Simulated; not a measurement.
# TaSiSe4: what a guessed cell relaxes into, part 4 of 4

Where does this trial cell of TaSiSe4 go when cell and atoms are let free?

DFT PBE, scalar-relativistic, plane waves, PAW. The steps go on from the part before.

## Step 8: The same system, input altered

The input, input.yaml:

```yaml
crystal:
  lattice:
    - [4.2421919996, -4.3799827909, 0.0]
    - [4.2421919996, 4.3799827909, 0.0]
    - [0.0, 0.0, 3.7039001237]
  atoms:
    - { symbol: Ta, position: [0.0, 0.0, 0.0] }
    - { symbol: Si, position: [0.5, 0.5, 0.5] }
    - { symbol: Se, position: [0.6931649142, 0.6931649142, 0.0] }
    - { symbol: Se, position: [0.3068350858, 0.3068350858, 0.0] }
    - { symbol: Se, position: [0.2037184815, 0.7962815185, 0.5] }
    - { symbol: Se, position: [0.7962815185, 0.2037184815, 0.5] }
basis:
  ecutwfc: 420
kpoints:
  mp_grid: { grid: [6, 6, 10] }
hamiltonian:
  xc: pbe
scf:
  occupations: { method: gaussian, width: 0.1 }
  max_iter: 75
output:
  forces: true
  eigenvalues: true
  stress: true
magnetization:
  spin_polarized: true
  initial_magnetization: 15
```

Run with:

```console
$ dft run input.yaml --threads 1 --pin off --max-ram 2560MiB --backend cpu --events-out ev --progress --plain --runs-dir out
```

The program printed, cut to the lines that bear on the results:

```text
Warning: where an SCF of this run starts from atoms to list the orders of its open shells, Si (site 1, from 0) starts with 2.00 μB on its 3p shell, in the place of the 2.50 μB that the deck gives it: its open shells can hold no more by Hund's first rule. To start from spheres of the given [...]
Warning: RAYON_NUM_THREADS=1 ignored (pool sized by the plan → 1); use --threads N
[...]
Pseudopotentials: kind: paw
Pseudopotential: Ta, paw, valence charge 13, recommended cutoff 420 eV (normal), Ta.paw
Pseudopotential: Si, paw, valence charge 4, recommended cutoff 420 eV (normal), Si.paw
Pseudopotential: Se, paw, valence charge 16, recommended cutoff 420 eV (normal), Se.paw
Functional definition: PBE
[...]
WARN: the starting moments were not kept: the SCF closed with an absolute magnetisation of 8.0e-6 μB, where they sum to 15 μB in size (6 sites). That is at most 0.1 of that sum. Measured as dr2_m measures the in/out step, that magnetisation stands 3.9e-12 eV from none, at or under the [...]
Free energy (F): -32446.361630 eV
[...]
E sigma→0 (E₀):  -32446.355582 eV
Entropy (-TS):   -0.012094 eV (-2.016 meV/atom)
Fermi energy:    9.517267 eV
[...]
--- Forces (eV/Å), atoms counted from 1 ---
  atom   1  Ta    -0.00000000     0.00000000     0.00000000
  atom   2  Si    -0.00000000    -0.00000000     0.00000000
  atom   3  Se    -0.00560413     0.00000000     0.00000000
  atom   4  Se     0.00560413    -0.00000000     0.00000000
  atom   5  Se     0.00000000     0.00076020     0.00000000
  atom   6  Se    -0.00000000    -0.00076020     0.00000000
[...]
--- Stress (GPa, compression-positive) ---
        0.004861      -0.000000       0.000000
       -0.000000      -0.000034      -0.000000
        0.000000      -0.000000      -0.025487
  P = ⅓ Tr σ = -0.0069 GPa (-0.069 kbar)
--- Band table (eV; the first three rows and the last of 156) ---
[...]
```

It took 2.4 min on 1 thread of Intel Xeon at 2.70GHz, shared host; peak memory 1 GiB.

## Step 9: Checking the result

The run converged and reported no error, with warnings (given moment on shells, seeded moment not kept). Its log warns: «where an SCF of this run starts from atoms to list the orders of its open shells, Si (site 1, from 0) starts with 2.00 μB on its 3p shell ...»

In the input, magnetization.spin_polarized is true; magnetization.initial_magnetization is 15. What could go wrong: unrealistic starting moment. The run ends with a total moment of 0.00 μB. No harm here: the energy lies within 1 meV an atom of the sound run's.

The way back: delete magnetization.spin_polarized and magnetization.initial_magnetization (the default then holds).

```
    run     ending  energy change  pressure (GPa)  gap (eV)  force (eV/Å)  cycles     time
 step 7  converged              0             0.0      0.00          0.01       -    3 min
altered  converged   0.0 meV/atom             0.0      0.00          0.01      15  2.4 min
```

With the changed spin polarisation the energy stays within 0.5 meV/atom: no moment survives, so both runs end on the same non-magnetic state.

## Step 10: Summary of results

The summary covers parts 1 to 4. Changes of volume or cell count from the first structure of part 1.

| quantity | value |
| --- | --- |
| symmetry at the end (tolerance 0.05 Å) | space group Cmmm (No. 65) |
| conventional cell | a = 8.484 Å, b = 8.760 Å, c = 3.704 Å, α = 90.00°, β = 90.00°, γ = 90.00° |
| volume | 22.94 Å³/atom |
| energy over the elements | -0.33 eV/atom |
| gap on the mesh | none (metal) |

What this shows: The space group Cmmm (No. 65) is kept, and the volume per atom grows by 2.5 % from the first guess. It lies below the elements, which doesn't yet make it stable: competing phases were not computed in this session. No finished test with a distortion of lower symmetry is shown, so the end may be a saddle point. Spin-orbit coupling is left out for Ta. A spin-polarised run here lost its starting moments, which speaks against magnetism, though one start doesn't rule it out. Other magnetic orders were not searched.
